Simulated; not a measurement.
# Zn2Pt: a trial structure relaxed, part 3 of 3

Aim: relax Zn2Pt from this start, MoSi2 (C11b) type (I4/mmm, No. 139), and see where it ends.

DFT PBE, scalar-relativistic, plane waves, PAW. Earlier steps stand in the parts before.

### Step 4. Full relaxation

File input.yaml:

```yaml
crystal:
  lattice:
    - [-1.6248878851, 1.6248878851, 4.1675970136]
    - [1.6248878851, -1.6248878851, 4.1675970136]
    - [1.6248878851, 1.6248878851, -4.1675970136]
  atoms:
    - { symbol: Zn, position: [0.6656785003, 0.6656785003, 0.0] }
    - { symbol: Zn, position: [0.3343214997, 0.3343214997, 0.0] }
    - { symbol: Pt, position: [0.0, 0.0, 0.0] }
basis:
  ecutwfc: 420
kpoints:
  mp_grid: { grid: [20, 20, 20] }
hamiltonian:
  xc: pbe
scf:
  occupations: { method: gaussian, width: 0.1 }
output:
  forces: true
  stress: true
  eigenvalues: true
relax:
  adjacent_minimum: "off"
  f_tol: 0.01
  max_steps: 80
  cell: { stress_tol: 0.05 }
```

Started as:

```console
dft run input.yaml --threads 1 --pin off --max-ram 2560MiB --backend cpu --events-out ev --progress --plain --runs-dir out
```

Standard output:

```text
Warning: RAYON_NUM_THREADS=1 ignored (pool sized by the plan → 1); use --threads N
basis.fft_grid_basis auto: the FFT boxes are laid along the combinations [[1, 0, 1], [0, 1, 1], [0, 0, 1]] of the cell's own vectors, 3.250, 3.250 and 4.759 Å long. The dense box has 24×24×32 points. Along the cell's own vectors, as sized, it would have 32×32×32, 1.78 times as many. Of the 16 symmetry operations that the crystal satisfies within crystal.symmetry.tolerance (time reversal apart; of a slab, those that keep its plane) the dense box along the cell's own vectors carries 16, and the one as laid loses 12 of those. basis.fft_grid_basis: typed keeps the cell's own vectors: state it where this run's energies or levels are differenced outside the engine with another run's, or held beside a run that keeps those vectors.
Engine: dft, aarch64-unknown-linux-gnu
Pseudopotentials: kind: paw
Pseudopotential: Zn, paw, valence charge 12, recommended cutoff 420 eV (normal), Zn.paw
Pseudopotential: Pt, paw, valence charge 18, recommended cutoff 420 eV (normal), Pt.paw
Functional definition: PBE
  parameter kappa = 0.804
  parameter beta = 0.06672455060314922
  exchange = pbe_x(kappa = kappa, mu = beta*pi^2/3)
  correlation = pbe_c(beta = beta)
Crystal: 3 atoms, lattice volume = 44.014 Å³
Basis set: ecut = 420 eV, 865 PW (Γ), FFT grids on a1+a3, a2+a3, a3, exchange–correlation on 48×48×64 points (8 copies of the dense FFT grid, shifted against one another)
Bands: 26, of which v1, the nominal top of the filled ones, is band 21 counted from 1 (20 counted from 0)
Symmetry: 16 space group operations
Space group: I4/mmm (ITA 139), of the structure as read, at distance tolerance 3.5e-5 Å
k-points: 641 of 8000
Non-local potential: Zn, projectors of the file, l = 0: 2, l = 1: 2, l = 2: 3, l = 3: 1
Non-local potential: Pt, projectors of the file, l = 0: 3, l = 1: 2, l = 2: 2, l = 3: 1
PAW form: soft (Blöchl's): semilocal exchange-correlation on the pseudo side does not see the compensation charge
PAW one-centre angular grid: Zn, 590 points (default); XC on 64 Gauss nodes
PAW one-centre angular grid: Pt, 590 points (default); XC on 64 Gauss nodes
Initial density: superposition of atomic densities (neutral atoms: chi_scale 0, normalization atom), corrected by the library's trained network
Initial wavefunctions: pseudopotential atomic-orbital guess
Functional: x = pbe(κ = 0.804, μ = 0.2195149727645171), c = pbe(β = 0.06672455060314922)
SCF iter   1: F=—  HF=-19162.219242 eV  |F-HF|=—  |Δ(HF+E_count)|=         —  Δρ=2.49e-3  dr2=2.97e-3  ethr=1.77e-3  ⟨swp⟩=5.3  Hψ=68336  notcnv=0
preconditioner: auto → Kerker (q_TF=auto, 2.707 Å⁻¹)  [metal: Δε(μ)=0.014 eV  Ē_g=11.113 eV  σ=0.100 eV  W_gap=0.08  n_scr=10 (ndim 8)  ℏωp=32.6 eV  f_vac=0.000  D(μ)=0.98/eV (n_scr^D=2)]
SCF iter   2: F=—  HF=-19162.220250 eV  |F-HF|=—  |Δ(HF+E_count)|=   1.01e-3  Δρ=1.30e-3  dr2=6.47e-4  ethr=7.07e-6  ⟨swp⟩=2.2  Hψ=32041  notcnv=0
SCF iter   3: F=—  HF=-19162.220200 eV  |F-HF|=—  |Δ(HF+E_count)|=   4.96e-5  Δρ=5.21e-4  dr2=1.63e-4  ethr=1.54e-6  ⟨swp⟩=2.2  Hψ=27409  notcnv=0
SCF iter   4: F=—  HF=-19162.220177 eV  |F-HF|=—  |Δ(HF+E_count)|=   2.35e-5  Δρ=2.92e-4  dr2=2.43e-5  ethr=3.87e-7  ⟨swp⟩=2.0  Hψ=25996  notcnv=0
SCF iter   5: F=—  HF=-19162.220157 eV  |F-HF|=—  |Δ(HF+E_count)|=   1.99e-5  Δρ=1.02e-4  dr2=3.29e-6  ethr=5.80e-8  ⟨swp⟩=2.0  Hψ=24238  notcnv=0
SCF iter   6: F=—  HF=-19162.220157 eV  |F-HF|=—  |Δ(HF+E_count)|=   3.12e-7  Δρ=1.62e-5  dr2=1.39e-7  ethr=7.84e-9  ⟨swp⟩=2.7  Hψ=26536  notcnv=0
SCF iter   7: F=-19162.220157 eV  HF=-19162.220157 eV  |F-HF|=2.44e-9  |Δ(HF+E_count)|=   6.40e-9  Δρ=4.65e-6  dr2=8.19e-9  ethr=2.38e-10  ⟨swp⟩=6.2  Hψ=68568  notcnv=0
SCF 1 converged in 7 iterations: F = -19162.220157 eV  dr2 = 8.19e-9
relax step   1: F+E_penalty+E_count = -19162.22015664 eV  Δ(F+E_penalty+E_count) = +0.000e0 eV  max|allowed force component| = 1.184e-2 eV/Å  Δτ_max = 0.0000 Å  P = +0.206 GPa  Ω = 44.014 Å³  (7 SCF iters, dr2 threshold 1.00e-7 eV, accepted)
Crystal: 3 atoms, lattice volume = 44.111 Å³
Initial density: handed on by an earlier stage of this run
Initial wavefunctions: those handed on with the density
iter 1 solved again at ethr=3.56e-7 eV; its pass at ethr=3.10e-3 eV (dr2=1.50e-4 eV) is discarded
SCF iter   1: F=—  HF=-19162.220658 eV  |F-HF|=—  |Δ(HF+E_count)|=         —  Δρ=4.34e-4  dr2=1.00e-4  ethr=3.56e-7  ⟨swp⟩=2.2  Hψ=80979  notcnv=0
preconditioner: auto → Kerker (q_TF=auto, 2.706 Å⁻¹)  [metal: Δε(μ)=0.008 eV  Ē_g=11.098 eV  σ=0.100 eV  W_gap=0.05  n_scr=10 (ndim 8)  ℏωp=32.6 eV  f_vac=0.000  D(μ)=0.99/eV (n_scr^D=2)]
SCF iter   2: F=—  HF=-19162.220633 eV  |F-HF|=—  |Δ(HF+E_count)|=   2.46e-5  Δρ=1.96e-4  dr2=1.18e-5  ethr=2.39e-7  ⟨swp⟩=1.9  Hψ=17633  notcnv=0
SCF iter   3: F=—  HF=-19162.220631 eV  |F-HF|=—  |Δ(HF+E_count)|=   1.88e-6  Δρ=7.42e-5  dr2=1.94e-6  ethr=2.80e-8  ⟨swp⟩=1.2  Hψ=18409  notcnv=0
SCF iter   4: F=—  HF=-19162.220631 eV  |F-HF|=—  |Δ(HF+E_count)|=   4.19e-8  Δρ=3.58e-5  dr2=3.62e-7  ethr=4.62e-9  ⟨swp⟩=2.0  Hψ=26497  notcnv=0
SCF iter   5: F=-19162.220631 eV  HF=-19162.220631 eV  |F-HF|=1.22e-8  |Δ(HF+E_count)|=   1.89e-7  Δρ=1.23e-5  dr2=5.04e-8  ethr=7.14e-10  ⟨swp⟩=5.5  Hψ=74227  notcnv=0
SCF 2 converged in 5 iterations: F = -19162.220631 eV  dr2 = 5.04e-8
relax step   2: F+E_penalty+E_count = -19162.22063102 eV  Δ(F+E_penalty+E_count) = -4.744e-4 eV  max|allowed force component| = 1.268e-2 eV/Å  Δτ_max = 0.0008 Å  P = -0.035 GPa  Ω = 44.111 Å³  energy of the carried Pulay correction = -7.153e-5 eV  (5 SCF iters, dr2 threshold 3.00e-7 eV, accepted)
iter 1 solved again at ethr=2.92e-7 eV; its pass at ethr=3.10e-3 eV (dr2=1.23e-4 eV) is discarded
SCF iter   1: F=—  HF=-19162.220998 eV  |F-HF|=—  |Δ(HF+E_count)|=         —  Δρ=8.42e-4  dr2=1.48e-4  ethr=2.92e-7  ⟨swp⟩=2.6  Hψ=97988  notcnv=0
preconditioner: auto → Kerker (q_TF=auto, 2.706 Å⁻¹)  [metal: Δε(μ)=0.004 eV  Ē_g=11.107 eV  σ=0.100 eV  W_gap=0.02  n_scr=10 (ndim 8)  ℏωp=32.6 eV  f_vac=0.000  D(μ)=0.99/eV (n_scr^D=2)]
SCF iter   2: F=—  HF=-19162.220974 eV  |F-HF|=—  |Δ(HF+E_count)|=   2.40e-5  Δρ=4.61e-4  dr2=4.17e-5  ethr=2.92e-7  ⟨swp⟩=1.0  Hψ=16666  notcnv=0
SCF iter   3: F=—  HF=-19162.220970 eV  |F-HF|=—  |Δ(HF+E_count)|=   3.15e-6  Δρ=1.08e-4  dr2=3.70e-6  ethr=9.92e-8  ⟨swp⟩=2.5  Hψ=29467  notcnv=0
SCF iter   4: F=—  HF=-19162.220970 eV  |F-HF|=—  |Δ(HF+E_count)|=   7.32e-7  Δρ=5.61e-5  dr2=9.11e-7  ethr=8.82e-9  ⟨swp⟩=2.0  Hψ=27075  notcnv=0
SCF iter   5: F=-19162.220969 eV  HF=-19162.220969 eV  |F-HF|=2.63e-8  |Δ(HF+E_count)|=   2.45e-7  Δρ=1.88e-5  dr2=1.47e-7  ethr=7.14e-10  ⟨swp⟩=5.8  Hψ=76801  notcnv=0
SCF 3 converged in 5 iterations: F = -19162.220969 eV  dr2 = 1.47e-7
relax step   3: F+E_penalty+E_count = -19162.22096942 eV  Δ(F+E_penalty+E_count) = -3.384e-4 eV  max|allowed force component| = 9.227e-3 eV/Å  Δτ_max = 0.0034 Å  P = +0.177 GPa  Ω = 44.111 Å³  energy of the carried Pulay correction = -7.168e-5 eV  (5 SCF iters, dr2 threshold 3.00e-7 eV, accepted)
Crystal: 3 atoms, lattice volume = 44.168 Å³
iter 1 solved again at ethr=7.69e-8 eV; its pass at ethr=3.10e-3 eV (dr2=3.23e-5 eV) is discarded
SCF iter   1: F=—  HF=-19162.221017 eV  |F-HF|=—  |Δ(HF+E_count)|=         —  Δρ=2.42e-4  dr2=1.16e-5  ethr=7.69e-8  ⟨swp⟩=3.2  Hψ=90087  notcnv=0
preconditioner: auto → Kerker (q_TF=auto, 2.705 Å⁻¹)  [metal: Δε(μ)=0.003 eV  Ē_g=11.093 eV  σ=0.100 eV  W_gap=0.02  n_scr=10 (ndim 8)  ℏωp=32.6 eV  f_vac=0.000  D(μ)=0.99/eV (n_scr^D=2)]
SCF iter   2: F=—  HF=-19162.221008 eV  |F-HF|=—  |Δ(HF+E_count)|=   8.73e-6  Δρ=1.29e-4  dr2=2.55e-6  ethr=2.76e-8  ⟨swp⟩=1.5  Hψ=19774  notcnv=0
SCF iter   3: F=-19162.221008 eV  HF=-19162.221008 eV  |F-HF|=3.00e-8  |Δ(HF+E_count)|=   4.06e-7  Δρ=2.50e-5  dr2=1.23e-7  ethr=5.62e-10  ⟨swp⟩=4.4  Hψ=87286  notcnv=0
SCF 4 converged in 3 iterations: F = -19162.221008 eV  dr2 = 1.23e-7
relax step   4: F+E_penalty+E_count = -19162.22100803 eV  Δ(F+E_penalty+E_count) = -3.860e-5 eV  max|allowed force component| = 2.334e-3 eV/Å  Δτ_max = 0.0012 Å  P = -0.065 GPa  Ω = 44.168 Å³  energy of the carried Pulay correction = -1.141e-4 eV  (3 SCF iters, dr2 threshold 2.36e-7 eV, accepted)
Crystal: 3 atoms, lattice volume = 44.147 Å³
iter 1 solved again at ethr=4.99e-9 eV; its pass at ethr=3.10e-3 eV (dr2=2.10e-6 eV) is discarded
SCF iter   1: F=—  HF=-19162.221035 eV  |F-HF|=—  |Δ(HF+E_count)|=         —  Δρ=5.74e-5  dr2=2.21e-6  ethr=4.99e-9  ⟨swp⟩=2.0  Hψ=79293  notcnv=0
preconditioner: auto → Kerker (q_TF=auto, 2.706 Å⁻¹)  [metal: Δε(μ)=0.003 eV  Ē_g=11.096 eV  σ=0.100 eV  W_gap=0.02  n_scr=10 (ndim 8)  ℏωp=32.6 eV  f_vac=0.000  D(μ)=0.99/eV (n_scr^D=2)]
SCF iter   2: F=—  HF=-19162.221028 eV  |F-HF|=—  |Δ(HF+E_count)|=   6.77e-6  Δρ=2.34e-5  dr2=1.67e-7  ethr=4.99e-9  ⟨swp⟩=2.0  Hψ=18882  notcnv=0
SCF iter   3: F=—  HF=-19162.221028 eV  |F-HF|=—  |Δ(HF+E_count)|=   5.55e-9  Δρ=1.08e-5  dr2=3.48e-8  ethr=3.98e-10  ⟨swp⟩=2.0  Hψ=24049  notcnv=0
SCF iter   4: F=—  HF=-19162.221028 eV  |F-HF|=—  |Δ(HF+E_count)|=  4.98e-10  Δρ=7.03e-6  dr2=1.29e-8  ethr=2.54e-11  ⟨swp⟩=5.0  Hψ=68612  notcnv=0
SCF iter   5: F=-19162.221028 eV  HF=-19162.221028 eV  |F-HF|=4.00e-11  |Δ(HF+E_count)|=   3.22e-9  Δρ=1.35e-6  dr2=7.55e-10  ethr=2.54e-11  ⟨swp⟩=4.1  Hψ=58566  notcnv=0
SCF 5 converged in 5 iterations: F = -19162.221028 eV  dr2 = 7.55e-10
relax step   5: F+E_penalty+E_count = -19162.22102837 eV  Δ(F+E_penalty+E_count) = -2.034e-5 eV  max|allowed force component| = 1.516e-4 eV/Å  Δτ_max = 0.0001 Å  P = +0.002 GPa  Ω = 44.147 Å³  energy of the carried Pulay correction = -9.834e-5 eV  (5 SCF iters, dr2 threshold 1.07e-8 eV, accepted)
Initial wavefunctions: pseudopotential atomic-orbital guess (no wavefunctions were taken with the density)
iter 1 solved again at ethr=5.59e-8 eV; its pass at ethr=3.10e-3 eV (dr2=2.35e-5 eV) is discarded
SCF iter   1: F=—  HF=-19162.221064 eV  |F-HF|=—  |Δ(HF+E_count)|=         —  Δρ=1.93e-4  dr2=3.68e-7  ethr=5.59e-8  ⟨swp⟩=3.0  Hψ=115570  notcnv=0
SCF iter   2: F=—  HF=-19162.221098 eV  |F-HF|=—  |Δ(HF+E_count)|=   3.32e-5  Δρ=9.86e-5  dr2=1.14e-7  ethr=8.77e-10  ⟨swp⟩=2.1  Hψ=25159  notcnv=0
SCF iter   3: F=—  HF=-19162.221111 eV  |F-HF|=—  |Δ(HF+E_count)|=   1.34e-5  Δρ=1.22e-5  dr2=2.05e-8  ethr=2.73e-10  ⟨swp⟩=2.0  Hψ=24294  notcnv=0
SCF iter   4: F=—  HF=-19162.221111 eV  |F-HF|=—  |Δ(HF+E_count)|=   7.68e-8  Δρ=1.23e-6  dr2=3.22e-10  ethr=4.88e-11  ⟨swp⟩=2.0  Hψ=27051  notcnv=0
SCF iter   5: F=—  HF=-19162.221111 eV  |F-HF|=—  |Δ(HF+E_count)|=  6.00e-10  Δρ=4.34e-7  dr2=4.27e-11  ethr=1.00e-12  ⟨swp⟩=2.3  Hψ=28911  notcnv=0
SCF iter   6: F=-19162.221111 eV  HF=-19162.221111 eV  |F-HF|=7.28e-12  |Δ(HF+E_count)|=  8.00e-11  Δρ=1.69e-7  dr2=8.56e-12  ethr=1.00e-12  ⟨swp⟩=5.5  Hψ=76038  notcnv=0
SCF 6 converged in 6 iterations: F = -19162.221111 eV  dr2 = 8.56e-12
relax step   6: F+E_penalty+E_count = -19162.22111105 eV  Δ(F+E_penalty+E_count) = -8.268e-5 eV  max|allowed force component| = 2.228e-4 eV/Å  Δτ_max = 0.0000 Å  P = +0.001 GPa  Ω = 44.147 Å³  stress off target by 6.34e-3 GPa  SCF on the basis re-selected at this cell (its energy is not comparable with the rows above)  (6 SCF iters)
basis re-selected at this cell: Δ(F+E_penalty+E_count) = -8.268e-5 eV, ΔP = -0.001 GPa vs the last step (what re-selecting the basis moved, of the pressure what is left beyond the Pulay correction that the steps carried, after the strain that the cell walked since its last selection, with what the two solves' SCF thresholds leave and, on support functions, any second-order correction that the steps lacked; it is no measure of the basis error at this ecutwfc). This SCF's stress stands 6.34e-3 GPa from its target on what of the cell is left free (relax.cell.stress_tol is 5.00e-2 GPa) and its largest allowed force component is 2.23e-4 eV/Å (relax.f_tol is 1.00e-2 eV/Å): within both
SCF converged after 6 iterations
Free energy (F): -19162.221111 eV
Harris-Foulkes:  -19162.221111 eV  (|F-HF|=7.28e-12)
Internal energy: -19162.216158 eV  (E = F + TS)
E sigma→0 (E₀):  -19162.218635 eV
Entropy (-TS):   -0.004953 eV (-1.651 meV/atom)
Fermi energy:    15.399657 eV
--- Per-component energies (eV) ---
  E_band       = -57.253713
  E_kinetic    = 901.623977
  E_local      = -4619.075280  (includes V_loc(G=0)·N_el)
  E_nonlocal   = 1424.093109
  E_hartree    = 1861.060113
  E_xc         = -537.669346
  E_vxc        = -408.783328  (∫ρ·V_xc dr)
  E_paw        = -13106.701237  (= ΣΔE_a)
  E_vpaw       = -1077.231895  (= ΣTr[D̂ρ^β])
  E_aug_tail   = -0.000531  (compensation charges beyond the density's cutoff)
  E_ewald      = -5085.546963
  E_smearing   = -0.004953  (= −TS)
  E_closure    = 0.000000  (closes the sum)
  Σ components = -19162.221111   (vs F -19162.221111, Δ=0.00e0)
--- Forces (eV/Å), atoms counted from 1 ---
  atom   1  Zn     0.00000000    -0.00000000    -0.00022284
  atom   2  Zn     0.00000000    -0.00000000     0.00022284
  atom   3  Pt    -0.00000000     0.00000000    -0.00000000
  max |Σ_I F_I| component: 4.86e-17 eV/Å
--- Stress (GPa, compression-positive) ---
       -0.001979       0.000000       0.000000
        0.000000      -0.001979       0.000000
        0.000000       0.000000       0.006340
  P = ⅓ Tr σ = 0.0008 GPa (0.008 kbar)
--- Band table (eV; the first three rows and the last of 641) ---
  k-point 0: bands = ["-82.7360", "-37.0170", "-36.9521", "-36.9521", "5.1402", "7.8265", "7.9991", "8.0163", "8.1445", "8.1874", "8.2839", "8.2839", "8.3869", "8.3869", "8.6698", "10.6705", "11.7362", "12.5422", "12.5422", "13.5685", "15.7454", "18.2082", "23.0937", "23.0937", "23.2193", "23.2193"]
  k-point 1: bands = ["-82.7359", "-37.0168", "-36.9530", "-36.9529", "5.2200", "7.8325", "8.0037", "8.0161", "8.1321", "8.1730", "8.2825", "8.2835", "8.3754", "8.4073", "8.6593", "10.7255", "11.7653", "12.4995", "12.5074", "13.5227", "15.8961", "18.2357", "22.1374", "22.5031", "22.6020", "22.9416"]
  k-point 2: bands = ["-82.7358", "-37.0164", "-36.9555", "-36.9554", "5.4551", "7.8510", "8.0008", "8.0148", "8.1141", "8.1451", "8.2701", "8.2826", "8.3475", "8.4520", "8.6423", "10.8781", "11.8544", "12.3993", "12.4043", "13.3827", "16.3051", "18.3243", "20.9577", "21.5265", "21.7306", "22.5107"]
  k-point 640: bands = ["-82.7360", "-37.0176", "-36.9521", "-36.9521", "7.3414", "7.3938", "7.5501", "7.5507", "8.1110", "8.1110", "8.1498", "8.4527", "8.5086", "8.5086", "8.5321", "9.0185", "11.7623", "12.9344", "13.0913", "13.0913", "13.5623", "19.2226", "19.2226", "23.8835", "24.5659", "25.5884"]
--- Relaxed structure (5 steps of the walk, 5 accepted, 1 SCFs on fresh bases) ---
  F+E_penalty+E_count = -19162.22111105 eV   max|allowed force component| = 2.228e-4 eV/Å   (the final SCF, on the basis selected at the relaxed cell)
  cell:  # Å, volume = 44.1471 Å³
    - [-1.6337904305288642, 1.6337904305288642, 4.134756329981812]
    - [1.6337904305288642, -1.6337904305288642, 4.134756329981812]
    - [1.6337904305288642, 1.6337904305288642, -4.134756329981812]
  atoms:
    - { symbol: Zn, position: [0.6653029392371188, 0.6653029392371188, -8.706383119745842e-35] }
    - { symbol: Zn, position: [0.33469706076288097, 0.33469706076288097, 3.602492069893715e-36] }
    - { symbol: Pt, position: [4.769424626238272e-20, 4.769424626238271e-20, 3.8891653313248145e-35] }
```

Wall time 3.7 min (1 thread of Arm Neoverse V2, shared host); peak memory 0.82 GiB.

Step by step:

```
step  energy from step 1 (eV/cell)  largest force component (eV/Å)  pressure (GPa)  volume (Å³)
   1                        0.0000                          0.0118            0.21        44.01
   2                       -0.0005                          0.0127           -0.04        44.11
   3                       -0.0008                          0.0092            0.18        44.11
   4                       -0.0009                          0.0023           -0.07        44.17
   5                       -0.0009                          0.0002            0.00        44.15
   6                       -0.0010                          0.0002            0.00        44.15
```

Step 1 is the start. Step 6 repeats the geometry before it on a plane-wave basis chosen anew for that cell, so its energy need not be comparable with the rows above.

Lengths and angles in the start's conventional setting:

|  | before | after | change |
| --- | --- | --- | --- |
| a (Å) | 3.250 | 3.268 | +0.5 % |
| b (Å) | 3.250 | 3.268 | +0.5 % |
| c (Å) | 8.335 | 8.270 | -0.8 % |
| volume (Å³/atom) | 14.67 | 14.72 | +0.3 % |
| shortest distance (Å) | 2.681 | 2.685 | +0.1 % |
| space group (0.01 Å) | I4/mmm | I4/mmm | same |

The run keeps the 16 symmetry operations of the start, so it could not have lowered the symmetry.

### Step 5. Changed: occupations.method methfessel_paxton, occupations.width 0.025, scf.algorithm density_mixing

File input.yaml:

```yaml
crystal:
  lattice:
    - [-1.6337904305, 1.6337904305, 4.13475633]
    - [1.6337904305, -1.6337904305, 4.13475633]
    - [1.6337904305, 1.6337904305, -4.13475633]
  atoms:
    - { symbol: Zn, position: [0.6653029392, 0.6653029392, 0.0] }
    - { symbol: Zn, position: [0.3346970608, 0.3346970608, 0.0] }
    - { symbol: Pt, position: [0.0, 0.0, 0.0] }
basis:
  ecutwfc: 420
kpoints:
  mp_grid: { grid: [20, 20, 20] }
hamiltonian:
  xc: pbe
scf:
  occupations: { method: methfessel_paxton, width: 0.025 }
  algorithm: density_mixing
output:
  forces: true
  eigenvalues: true
  stress: true
```

Started as:

```console
dft run input.yaml --threads 1 --pin off --max-ram 2560MiB --backend cpu --events-out ev --progress --plain --runs-dir out
```

Standard output, shortened:

```text
Warning: RAYON_NUM_THREADS=1 ignored (pool sized by the plan → 1); use --threads N
[...]
[... 4 set-up lines as earlier in the session ...]
[...]
Crystal: 3 atoms, lattice volume = 44.147 Å³
[...]
Fermi energy:    15.392459 eV
[...]
--- Forces (eV/Å), atoms counted from 1 ---
  atom   1  Zn     0.00000000     0.00000000     0.00181023
  atom   2  Zn    -0.00000000     0.00000000    -0.00181023
  atom   3  Pt    -0.00000000     0.00000000     0.00000000
[...]
--- Stress (GPa, compression-positive) ---
       -0.048348       0.000000       0.000000
        0.000000      -0.048348       0.000000
        0.000000      -0.000000       0.060512
  P = ⅓ Tr σ = -0.0121 GPa (-0.121 kbar)
--- Band table (eV; the first three rows and the last of 641) ---
[... band rows left out ...]
[...]
```

Run time: 36 s. Hardware: 1 thread of Arm Neoverse V2, shared host; peak memory 0.77 GiB.

```csv
run,ending,energy change,pressure (GPa),gap (eV),force (eV/Å),cycles,time
step 4,converged,0,0.0,0.00,0.00,-,3.7 min
variant,converged,0.0 meV/atom (σ→0),0.0,0.00,0.00,7,36 s
```

Changing the smearing and solver hardly moves the energy: 0.0 meV/atom.

### Step 6. Results

This closing draws on all 3 parts. Changes of volume or cell count from the first structure of part 1.

Formation energies count from the elements, computed with the same settings in runs not shown here.

```
                          quantity                                                                      value
               cell (conventional)  a = 3.268 Å, b = 3.268 Å, c = 8.270 Å, α = 90.00°, β = 90.00°, γ = 90.00°
                       space group                                                           I4/mmm (No. 139)
                            volume                                                              14.72 Å³/atom
                   gap on the mesh                                                               none (metal)
formation energy from the elements                                                             -0.380 eV/atom
```

**Reading.** The space group stayed I4/mmm, and from the first guess the volume went from 13.94 to 14.72 Å³/atom. With -0.38 eV/atom it lies under the elements, which doesn't yet make it stable against other compounds of them. Spin-orbit coupling is left out for Pt.
